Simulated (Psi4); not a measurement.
# C2H3AlF2 (SMILES C=[CH][Al]([F])[F]) at 4 levels

Wanted: a comparison of 4 runs (B2PLYP/def2-SVP, DSD-PBEP86/def2-SVP, wB97M-V/def2-SVP, OMP2/def2-SVP) of C2H3AlF2. 

The results are computed with Psi4 1.11.

## (1) The structure to begin with

C2H3AlF2 has 8 atoms, charge 0, and is taken as a singlet. As SMILES, `C=[CH][Al]([F])[F]`. The C1–H6 distance was set to 1.631 Å, away from the relaxed value. At this shape a bond of the SMILES string is far longer than usual.

Bond lengths: C1–C2 1.335 Å, C2–Al3 1.916 Å, Al3–F4 1.642 Å, Al3–F5 1.643 Å, C1–H7 1.088 Å, C2–H8 1.089 Å. Angles: C1–C2–Al3 120.5°, C2–Al3–F4 122.8°, C2–Al3–F5 119.7°, F4–Al3–F5 117.5°, C1–C2–H8 117.7°, Al3–C2–H8 121.8°, C2–C1–H7 122.3°. A long bond or contact: C1–H6 1.631 Å.

## (2) The energy at B2PLYP/def2-SVP (density fitting for correlation) (run 1)

Input file c2h3alf2.xyz:

```xyz
8
C2H3AlF2
C      0.177309    -0.467385     1.386498
C     -0.496191    -1.038085     0.385298
Al    -0.548591    -0.217285    -1.345202
F     -1.358491    -0.870585    -2.615102
F      0.241609     1.201115    -1.597602
H      0.981300     0.938700     1.198400
H      0.226609    -0.907485     2.380298
H     -1.007391    -1.976885     0.590798
```

Input file calc.py:

```python
import psi4

psi4.set_memory('2200 MB')
psi4.set_num_threads(1)
psi4.set_output_file('psi4.out', False)

with open('c2h3alf2.xyz') as f:
    atoms = ''.join(f.readlines()[2:])
geom = psi4.geometry('0 1\n' + atoms + 'symmetry c1\nno_reorient\nno_com')

options = {'puream': True, 'e_convergence': 1e-09, 'd_convergence': 1e-08, 'scf_type': 'pk', 'dft_radial_points': 99, 'dft_spherical_points': 590, 'num_frozen_docc': 9}
psi4.set_options(options)

energy_value, wavefunction = psi4.energy('b2plyp/def2-SVP', return_wfn=True)
print(f'total energy {energy_value:.8f} hartree = {energy_value * 27.211386:.5f} eV')
for k, v in sorted(psi4.core.scalar_variables().items()):
    print(f'{k:45s} {v:18.10f}')
```

On the command line:

```bash
$ python calc.py
```

psi4.out:

```text
[...]
  Running in c1 symmetry.
[...]
  Nuclear repulsion =  200.738402300069311
[...]
  Multiplicity = 1
[...]
  Nalpha       = 23
  Nbeta        = 23
[...]
    Number of basis functions: 89
[...]
   @RKS iter   1:  -519.05949599288385   -1.03536e+00   8.30689e-03 ADIIS/DIIS
[...]
   @RKS iter  12:  -519.31134684107315   -2.04636e-12   2.59392e-09 DIIS
[...]
    Orbital Energies [Eh]
    ---------------------
    Doubly Occupied:
       1A    -57.084553     2A    -25.321204     3A    -25.318474
       4A    -10.695236     5A    -10.632973     6A     -4.484837
       7A     -2.945056     8A     -2.941963     9A     -2.939305
      10A     -1.289892    11A     -1.280762    12A     -0.876066
      13A     -0.641873    14A     -0.564683    15A     -0.544403
      16A     -0.526284    17A     -0.510362    18A     -0.505921
      19A     -0.490300    20A     -0.482284    21A     -0.438615
      22A     -0.356659    23A     -0.348843
[...]
  @RKS Final Energy:  -519.31134684107315
   => Energetics <=
    Nuclear Repulsion Energy =            200.7384023000693105
    One-Electron Energy =               -1119.9737506501703592
    Two-Electron Energy =                 424.5655947663367442
    DFT Exchange-Correlation Energy =     -24.6415932573088874
    Empirical Dispersion Energy =           0.0000000000000000
    VV10 Nonlocal Energy =                  0.0000000000000000
    Total Energy =                       -519.3113468410731457
[...]
 Multipole Moments:
 ------------------------------------------------------------------------------------
     Multipole            Electronic (a.u.)      Nuclear  (a.u.)        Total (a.u.)
 ------------------------------------------------------------------------------------
 L = 1.  Multiply by 2.5417464519 to convert [e a0] to [Debye]
 Dipole X            :         35.6932690          -35.7090113           -0.0157423
 Dipole Y            :         19.9968508          -20.4627576           -0.4659068
 Dipole Z            :         77.5669279          -76.7260743            0.8408536
 Magnitude           :                                                    0.9614321
[...]
```

Standard output:

```text
total energy -519.54237425 hartree = -14137.46809 eV
B2PLYP DOUBLE-HYBRID CORRECTION ENERGY             -0.2310274115
B2PLYP TOTAL ENERGY                              -519.5423742526
CURRENT ENERGY                                   -519.5423742526
CURRENT REFERENCE ENERGY                         -519.3113468411
DD SOLVATION ENERGY                                 0.0000000000
DFT FUNCTIONAL TOTAL ENERGY                      -519.3113468411
DFT TOTAL ENERGY                                 -519.5423742526
DFT VV10 ENERGY                                     0.0000000000
DFT XC ENERGY                                     -24.6415932573
DOUBLE-HYBRID CORRECTION ENERGY                    -0.2310274115
GRID ELECTRONS ALPHA                               23.0000001089
GRID ELECTRONS BETA                                23.0000001089
GRID ELECTRONS TOTAL                               46.0000002178
NUCLEAR REPULSION ENERGY                          200.7384023001
ONE-ELECTRON ENERGY                             -1119.9737506502
PCM POLARIZATION ENERGY                             0.0000000000
PE ENERGY                                           0.0000000000
SCF ITERATION ENERGY                             -519.3113468411
SCF ITERATIONS                                     12.0000000000
SCF TOTAL ENERGY                                 -519.3113468411
TWO-ELECTRON ENERGY                               424.5655947663
XC GRID RADIAL POINTS                              99.0000000000
XC GRID SPHERICAL POINTS                          590.0000000000
XC GRID TOTAL POINTS                           446211.0000000000
```

Wall time 12 s (1 thread of Intel Xeon Platinum 8488C (Sapphire Rapids), shared host); peak memory 1.2 GiB.

## (3) The energy at DSD-PBEP86/def2-SVP (density fitting for correlation) (run 2)

Input file run_ase.py:

```python
import numpy as np
from ase.calculators.psi4 import Psi4
from ase import Atoms

atoms = Atoms(['C', 'C', 'Al', 'F', 'F', 'H', 'H', 'H'], positions=[
    [0.177309, -0.467385, 1.386498],
    [-0.496191, -1.038085, 0.385298],
    [-0.548591, -0.217285, -1.345202],
    [-1.358491, -0.870585, -2.615102],
    [0.241609, 1.201115, -1.597602],
    [0.981300, 0.938700, 1.198400],
    [0.226609, -0.907485, 2.380298],
    [-1.007391, -1.976885, 0.590798],
])
calc = Psi4(atoms=atoms, method='dsd-pbep86', basis='def2-SVP', memory='2200MB', num_threads=1, charge=0, multiplicity=1, label='calc')
calc.psi4.set_options({'puream': True, 'e_convergence': 1e-09, 'd_convergence': 1e-08, 'scf_type': 'pk', 'dft_radial_points': 99, 'dft_spherical_points': 590, 'num_frozen_docc': 9})
atoms.calc = calc

print(f'energy: {atoms.get_potential_energy():.6f} eV')
```

On the command line:

```bash
$ python run_ase.py
```

calc.dat:

```text
[...]
  Running in c1 symmetry.
[...]
  Nuclear repulsion =  200.738402300069311
[...]
  Multiplicity = 1
[...]
  Nalpha       = 23
  Nbeta        = 23
[...]
    Number of basis functions: 89
[...]
   @RKS iter   1:  -518.56508454554000   -1.25103e+00   7.25027e-03 ADIIS/DIIS
[...]
   @RKS iter  12:  -518.75247904810783   -3.06954e-12   3.58554e-09 DIIS
[...]
    Orbital Energies [Eh]
    ---------------------
    Doubly Occupied:
       1A    -57.642117     2A    -25.692853     3A    -25.690116
       4A    -10.939492     5A    -10.873340     6A     -4.667775
       7A     -3.067788     8A     -3.065508     9A     -3.062946
      10A     -1.388732    11A     -1.379550    12A     -0.944607
      13A     -0.693246    14A     -0.620272    15A     -0.592690
      16A     -0.579584    17A     -0.565999    18A     -0.561763
      19A     -0.546871    20A     -0.538319    21A     -0.477881
      22A     -0.388381    23A     -0.378263
[...]
  @RKS Final Energy:  -518.75247904810783
   => Energetics <=
    Nuclear Repulsion Energy =            200.7384023000693105
    One-Electron Energy =               -1119.8301777831752588
    Two-Electron Energy =                 414.9772047539237860
    DFT Exchange-Correlation Energy =     -14.6379083189256178
    Empirical Dispersion Energy =           0.0000000000000000
    VV10 Nonlocal Energy =                  0.0000000000000000
    Total Energy =                       -518.7524790481078298
[...]
 Multipole Moments:
 ------------------------------------------------------------------------------------
     Multipole            Electronic (a.u.)      Nuclear  (a.u.)        Total (a.u.)
 ------------------------------------------------------------------------------------
 L = 1.  Multiply by 2.5417464519 to convert [e a0] to [Debye]
 Dipole X            :         -1.7565097            1.7496279           -0.0068818
 Dipole Y            :          1.4681649           -1.9346653           -0.4665004
 Dipole Z            :         -8.2592095            9.1287157            0.8695062
 Magnitude           :                                                    0.9867680
[...]
```

On the terminal:

```text
energy: -14126.021743 eV
```

It took 12 s on 1 thread of Intel Xeon Platinum 8488C (Sapphire Rapids), shared host; peak memory 1.2 GiB.

Run 3 isn't shown in full; the table further down has it.

## (4) A single-point energy at OMP2/def2-SVP (density fitting for correlation) (run 4)

c2h3alf2.xyz is that of step 2.

Input file c2h3alf2_ase.py:

```python
import numpy as np
from ase.calculators.psi4 import Psi4
from ase.io import read

atoms = read('c2h3alf2.xyz')
calc = Psi4(atoms=atoms, method='omp2', basis='def2-SVP', memory='2200MB', num_threads=1, charge=0, multiplicity=1, label='psi4-calc')
calc.psi4.set_options({'puream': True, 'e_convergence': 1e-09, 'd_convergence': 1e-08, 'scf_type': 'pk', 'num_frozen_docc': 9})
atoms.calc = calc

print(f'energy: {atoms.get_potential_energy():.6f} eV')
```

On the command line:

```bash
$ python c2h3alf2_ase.py
```

psi4-calc.dat:

```text
[...]
  Running in c1 symmetry.
[...]
  Nuclear repulsion =  200.738402300069311
[...]
  Multiplicity = 1
[...]
  Nalpha       = 23
  Nbeta        = 23
[...]
    Number of basis functions: 89
[...]
   @RHF iter   1:  -517.88772609690864   -1.53031e+00   6.40355e-03 DIIS/ADIIS
[...]
   @RHF iter  12:  -518.03311423616947   -2.84217e-12   7.07517e-09 DIIS
[...]
    Orbital Energies [Eh]
    ---------------------
    Doubly Occupied:
       1A    -58.496485     2A    -26.251942     3A    -26.248836
       4A    -11.312987     5A    -11.239919     6A     -4.928947
       7A     -3.249105     8A     -3.248155     9A     -3.245862
      10A     -1.521103    11A     -1.511817    12A     -1.031793
      13A     -0.758130    14A     -0.692767    15A     -0.661602
      16A     -0.644639    17A     -0.636084    18A     -0.635238
      19A     -0.621061    20A     -0.611606    21A     -0.524810
      22A     -0.426633    23A     -0.407865
[...]
  @RHF Final Energy:  -518.03311423616947
   => Energetics <=
    Nuclear Repulsion Energy =            200.7384023000693105
    One-Electron Energy =               -1119.7282605835314371
    Two-Electron Energy =                 400.9567440472926592
    Total Energy =                       -518.0331142361694674
[...]
 Multipole Moments:
 ------------------------------------------------------------------------------------
     Multipole            Electronic (a.u.)      Nuclear  (a.u.)        Total (a.u.)
 ------------------------------------------------------------------------------------
 L = 1.  Multiply by 2.5417464519 to convert [e a0] to [Debye]
 Dipole X            :         -1.7593927            1.7496279           -0.0097648
 Dipole Y            :          1.4512983           -1.9346653           -0.4833670
 Dipole Z            :         -8.2359591            9.1287157            0.8927566
 Magnitude           :                                                    1.0152603
[...]
	Warning: cc_lambda option is changed to TRUE
	For this residual convergence, default PCG convergence is:     1.00e-07
[...]
	DF-MP2 Total Energy (a.u.)         :  -518.73327006361581
[...]
	DF-MP2 Total Energy (a.u.)         :  -518.74229098652086
[...]
	DF-OMP2 Total Energy (a.u.)        :  -518.74229098650198
[...]
```

The script printed:

```text
energy: -14115.696727 eV
```

Wall time 22 s (1 thread of Intel Xeon Platinum 8488C (Sapphire Rapids), shared host); peak memory 0.32 GiB.

## (5) Overview of the runs

```tsv
run	level	fitting correlation	frozen core orbitals	energy (Eh)	HOMO energy (eV)	LUMO energy (eV)	HOMO–LUMO gap (eV)	wall time
1	B2PLYP/def2-SVP (density fitting for correlation)	density fitting	9	-519.542374	-9.49	0.04	9.53	12 s
2	DSD-PBEP86/def2-SVP (density fitting for correlation)	density fitting	9	-519.121728	-10.29	0.77	11.07	12 s
3	wB97M-V/def2-SVP	–	0	-519.789480	-10.70	0.79	11.49	2 min
4	OMP2/def2-SVP (density fitting for correlation)	density fitting	9	-518.742291	-11.10	2.04	13.14	22 s
```

## (6) What came out

| quantity | value |
| --- | --- |
| run 4: total energy | -518.74229 Eh |
| run 4: HOMO energy (Hartree–Fock orbitals) | -11.10 eV |
| run 4: LUMO energy (Hartree–Fock orbitals) | 2.04 eV |
| run 4: HOMO–LUMO gap (Hartree–Fock orbitals) | 13.14 eV |
| run 4: correlation energy (9 core orbitals frozen) | -709.2 mEh |

**Reading.** Over runs 1, 2, 3 the HOMO–LUMO gap runs from 9.53 eV (B2PLYP/def2-SVP) to 11.49 eV (wB97M-V/def2-SVP). A double hybrid's value is that of its SCF part. Totals of different functionals can't be ranked against each other. In all runs a closed-shell determinant meets a far-stretched bond; if it breaks into open shells, such a determinant describes it badly, and no broken-symmetry solution was shown. All runs together took 2.7 min, the longest 2 min.
